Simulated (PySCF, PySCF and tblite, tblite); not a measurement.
**m-toluidine (C7H9N): a path driven as rotation about a bond, and NMR exchange**

How fast is rotation about a bond in m-toluidine (C7H9N) (`Cc1cccc(N)c1`), and when do the exchanging lines merge?

Computed with tblite 0.8.0 (tight binding) and PySCF 2.14.0 (DFT, with response routines of our own); each step states its level. Atoms count from 0 throughout.

### 1 The molecule as given

17 atoms, charge 0, multiplicity 1; geometry from: force field or distance geometry start.

Bonds of the start (Å): C0–C1 1.48, C0–H10 1.09, C0–H8 1.10, C0–H9 1.10, C1–C2 1.41, C1–C7 1.42, C2–C3 1.38, C2–H11 1.10, C3–C4 1.40, C3–H12 1.09, C4–C5 1.40, C4–H13 1.09, C5–C7 1.39, C5–N6 1.41, C7–H16 1.09, N6–H14 1.01, N6–H15 1.01.

### 2 GFN2-xTB relaxation, start minimum

The job: settings as JSON, then the geometry in Å.

```
{"job": {"xc": "GFN2-xTB", "basis": "xTB", "kind": "relax"}, "charge": 0, "multiplicity": 1}
C     -1.704100    -0.492300    -1.272300
C     -0.491700    -0.918300    -0.533900
C     -0.107400    -2.274300    -0.484300
C      1.021800    -2.657700     0.203500
C      1.813700    -1.713100     0.861200
C      1.500800    -0.353500     0.761700
N      2.240400     0.590600     1.494700
C      0.334100     0.030600     0.116700
H     -2.461900    -1.286600    -1.279600
H     -2.173700     0.384700    -0.793400
H     -1.454800    -0.240000    -2.305800
H     -0.728000    -3.026000    -0.983600
H      1.283600    -3.715800     0.278400
H      2.685300    -2.040400     1.418600
H      3.200500     0.323100     1.662100
H      2.158700     1.535000     1.152500
H      0.038700     1.076900     0.101100
```

Started as:

```console
$ OMP_NUM_THREADS=1 python ens_run.py task.json out
```

The driver reads the study from task.json and runs its stages one after another.

Log:

```text
step      E/eV     max force
  0    -611.82047    1.609
  1    -611.86837    0.692
  2    -611.88544    0.357
  3    -611.89644    0.210
  4    -611.89950    0.117
  5    -611.90061    0.079
  6    -611.90175    0.093
  7    -611.90285    0.102
  8    -611.90336    0.057
  9    -611.90359    0.028
 10    -611.90380    0.045
 11    -611.90403    0.050
 12    -611.90422    0.036
 13    -611.90437    0.028
 14    -611.90450    0.030
 15    -611.90464    0.037
 16    -611.90479    0.031
 17    -611.90491    0.029
 18    -611.90503    0.026
 19    -611.90515    0.029
 20    -611.90524    0.024
 21    -611.90531    0.020
 22    -611.90537    0.022
 23    -611.90544    0.029
 24    -611.90552    0.027
 25    -611.90557    0.015
 26    -611.90559    0.010
 27    -611.90560    0.009
 28    -611.90561    0.011
 29    -611.90562    0.008
 30    -611.90563    0.007
 31    -611.90563    0.007
 32    -611.90564    0.008
 33    -611.90564    0.006
 34    -611.90565    0.005
 35    -611.90565    0.005
 36    -611.90565    0.004
 37    -611.90566    0.004
 38    -611.90566    0.003
 39    -611.90566    0.003
```

Hardware: 1 thread of Intel Xeon Platinum 8259CL at 2.50GHz, shared host.

The energy fell by 0.085 eV, and the atoms moved 0.03 Å (root mean square).

### 3 Relaxed scan, rotation

The job: settings as JSON, then the geometry in Å.

```
{"job": {"xc": "GFN2-xTB", "basis": "xTB", "coordinate": [["t", [4, 5, 6, 14], 0.25], ["t", [4, 5, 6, 15], 0.25], ["t", [7, 5, 6, 14], 0.25], ["t", [7, 5, 6, 15], 0.25]], "kind": "drive"}, "charge": 0, "multiplicity": 1}
C     -1.704870    -0.489509    -1.265746
C     -0.480548    -0.924315    -0.516446
C     -0.124389    -2.266182    -0.457984
C      1.019860    -2.653019     0.217528
C      1.821076    -1.715657     0.838301
C      1.479746    -0.364514     0.790268
N      2.231052     0.576141     1.470866
C      0.326230     0.014023     0.106044
H     -2.446294    -1.284642    -1.289967
H     -2.147484     0.392369    -0.807860
H     -1.443820    -0.240140    -2.295108
H     -0.743909    -3.007326    -0.941120
H      1.291663    -3.698020     0.259633
H      2.713175    -2.020225     1.367008
H      3.178207     0.311572     1.688959
H      2.127001     1.530626     1.166133
H      0.059307     1.061645     0.066960
```

Log:

```text
point  coordinate     E/eV
  0     14.300     -611.88199
  1     29.100     -611.82127
  2     44.000     -611.73748
  3     59.100     -611.65242
  4     74.400     -611.58863
  5     89.800     -611.56454
  6    105.100     -611.58761
  7    120.400     -611.64944
  8    135.500     -611.73520
  9    150.500     -611.81964
 10    165.200     -611.88170
 11    179.800     -611.90395
```

The highest point is number 5, 7.3 kcal/mol above the first.

### 4 Nudged elastic band, leg 1

Changed since step 3:

```diff
@@ -1,2 +1,2 @@
-{"job": {"xc": "GFN2-xTB", "basis": "xTB", "coordinate": [["t", [4, 5, 6, 14], 0.25], ["t", [4, 5, 6, 15], 0.25], ["t", [7, 5, 6, 14], 0.25], ["t", [7, 5, 6, 15], 0.25]], "kind": "drive"}, "charge": 0, "multiplicity": 1}
+{"job": {"xc": "GFN2-xTB", "basis": "xTB", "kind": "neb"}, "charge": 0, "multiplicity": 1}
 C     -1.704870    -0.489509    -1.265746
```

Log:

```text
image   E - E0 / eV
  0       0.0000
  1       0.1098
  2       0.2940
  3       0.3363
  4       0.1596
  5       0.0097
  6       0.0006
```

The highest point is number 3, 7.8 kcal/mol above the first.

### 5 Saddle search, leg 1

The job: settings as JSON, then the geometry in Å.

```
{"job": {"xc": "GFN2-xTB", "basis": "xTB", "kind": "saddle"}, "charge": 0, "multiplicity": 1}
C     -2.052644     0.411651    -1.330654
C     -0.853960    -0.057132    -0.560882
C     -0.572211    -1.411489    -0.436929
C      0.533421    -1.837832     0.277252
C      1.376030    -0.918537     0.874429
C      1.119312     0.439570     0.747285
N      2.032271     1.354800     1.360990
C      0.005031     0.859335     0.029959
H     -2.813492    -0.364234    -1.372936
H     -2.482044     1.302164    -0.876085
H     -1.767792     0.661651    -2.353209
H     -1.226125    -2.135977    -0.900886
H      0.740099    -2.894479     0.367398
H      2.239870    -1.233718     1.437791
H      2.346115     2.045623     0.685640
H      1.576297     1.859888     2.115155
H     -0.200178     1.918717    -0.064316
```

Log:

```text
step      E/eV     max force
  0    -611.56940   0.0536
  1    -611.56388   0.2297
  2    -611.56699   0.0370
  3    -611.56490   0.0953
  4    -611.56588   0.0328
  5    -611.56509   0.0470
  6    -611.56511   0.0164
  7    -611.56512   0.0036
lowest wavenumbers (cm-1): -326.9 28.4 190.4 210.9 280.4 404.7
```

Point group C1; 1 imaginary mode, 327i cm⁻¹, carried by H15, H14. Steps downhill from it reached both ends.

### 6 Saddle search, other pyramid

The job: settings as JSON, then the geometry in Å.

```
{"job": {"xc": "GFN2-xTB", "basis": "xTB", "kind": "saddle"}, "charge": 0, "multiplicity": 1}
C     -2.050776     0.413331    -1.329395
C     -0.858949    -0.058318    -0.551281
C     -0.574731    -1.412663    -0.432957
C      0.538448    -1.838965     0.269254
C      1.384508    -0.920285     0.863371
C      1.116280     0.436983     0.754725
N      2.016411     1.354614     1.385343
C     -0.004412     0.856640     0.047439
H     -2.815926    -0.358154    -1.373011
H     -2.477390     1.308934    -0.882382
H     -1.756075     0.655840    -2.351294
H     -1.231515    -2.136781    -0.893480
H      0.747077    -2.895455     0.355150
H      2.255218    -1.236209     1.415473
H      2.065159     1.168116     2.382920
H      2.955288     1.234419     1.016068
H     -0.214875     1.915916    -0.036915
```

Log:

```text
step      E/eV     max force
  0    -611.53239   0.5490
  1    -611.56954   0.0671
  2    -611.56965   0.0055
  3    -611.56965   0.0010
lowest wavenumbers (cm-1): -323.0 16.0 190.1 210.5 280.5 406.9
```

Point group C1; 1 imaginary mode, 323i cm⁻¹, carried by H14, H15. Steps downhill from it reached both ends.

### 7 Shieldings, start: BHandHLYP/pcSseg-1 in water

The job: settings as JSON, then the geometry in Å.

```
{"job": {"kind": "nmr", "xc": "BHandHLYP", "basis": "pcSseg-1", "solvent": "water", "pop": false}, "charge": 0, "multiplicity": 1}
C     -1.704870    -0.489509    -1.265746
C     -0.480548    -0.924315    -0.516446
C     -0.124389    -2.266182    -0.457984
C      1.019860    -2.653019     0.217528
C      1.821076    -1.715657     0.838301
C      1.479746    -0.364514     0.790268
N      2.231052     0.576141     1.470866
C      0.326230     0.014023     0.106044
H     -2.446294    -1.284642    -1.289967
H     -2.147484     0.392369    -0.807860
H     -1.443820    -0.240140    -2.295108
H     -0.743909    -3.007326    -0.941120
H      1.291663    -3.698020     0.259633
H      2.713175    -2.020225     1.367008
H      3.178207     0.311572     1.688959
H      2.127001     1.530626     1.166133
H      0.059307     1.061645     0.066960
```

Log:

```text
coarse grid: 14248 points
cycle   1  E = -326.6009817373  dE =  1.684e+00  |g| = 3.731e-01  |ddm| = 3.954e+00
cycle   2  E = -326.6309241629  dE = -2.994e-02  |g| = 2.260e-01  |ddm| = 7.527e-01
cycle   3  E = -326.6424400946  dE = -1.152e-02  |g| = 5.134e-02  |ddm| = 2.018e-01
cycle   4  E = -326.6429842052  dE = -5.441e-04  |g| = 2.381e-02  |ddm| = 6.927e-02
cycle   5  E = -326.6431293413  dE = -1.451e-04  |g| = 2.481e-03  |ddm| = 2.302e-02
cycle   6  E = -326.6431311332  dE = -1.792e-06  |g| = 1.212e-03  |ddm| = 3.466e-03
final grid: 137800 points
cycle   7  E = -326.6848511709  dE = -1.922e-05  |g| = 3.382e-03  |ddm| = 2.366e-02
cycle   8  E = -326.6848522157  dE = -1.045e-06  |g| = 2.776e-03  |ddm| = 5.472e-03
cycle   9  E = -326.6848538629  dE = -1.647e-06  |g| = 3.025e-04  |ddm| = 2.008e-03
cycle  10  E = -326.6848538827  dE = -1.985e-08  |g| = 1.451e-04  |ddm| = 3.994e-04
cycle  11  E = -326.6848538884  dE = -5.648e-09  |g| = 2.222e-05  |ddm| = 1.697e-04
cycle  12  E = -326.6848538885  dE = -1.240e-10  |g| = 9.841e-06  |ddm| = 2.886e-05
converged SCF energy = -326.6848538885

GIAO shielding tensors (ppm)
atom      isotropic    diamagn.    paramagn.     s11        s22        s33       span
  0 C      163.822     244.565     -80.743    142.787    159.026    189.654     46.867
  1 C       36.389     259.911    -223.522    -73.870      5.876    177.160    251.030
  2 C       63.893     251.186    -187.293    -37.985     63.508    166.157    204.142
  3 C       47.780     255.151    -207.371    -69.218     36.483    176.075    245.293
  4 C       70.948     253.209    -182.261    -19.047     64.360    167.531    186.578
  5 C       28.129     253.326    -225.197    -70.499      0.386    154.500    224.999
  6 N      196.756     318.603    -121.847    162.761    168.709    258.797     96.036
  7 C       67.466     253.945    -186.480    -20.230     68.108    154.520    174.750
  8 H       29.555      29.241       0.313     24.467     28.858     35.339     10.872
  9 H       29.505      30.107      -0.602     24.331     29.128     35.055     10.723
 10 H       29.139      28.704       0.435     25.752     26.347     35.318      9.566
 11 H       25.108      32.076      -6.968     21.457     25.418     28.449      6.992
 12 H       24.371      29.013      -4.642     21.120     25.141     26.851      5.731
 13 H       25.080      30.681      -5.601     21.099     25.677     28.464      7.365
 14 H       27.947      29.956      -2.009     20.685     26.521     36.636     15.950
 15 H       27.933      32.656      -4.722     20.622     26.852     36.327     15.705
 16 H       24.965      35.047     -10.081     20.647     24.092     30.158      9.511
```

Wall time 34 s (1 thread of Intel Xeon Platinum 8259CL at 2.50GHz, shared host); peak memory 1 GiB.

In short: HOMO -6.74 eV, LUMO 1.01 eV; dipole 2.03 D.

[end of part 1 of 2]
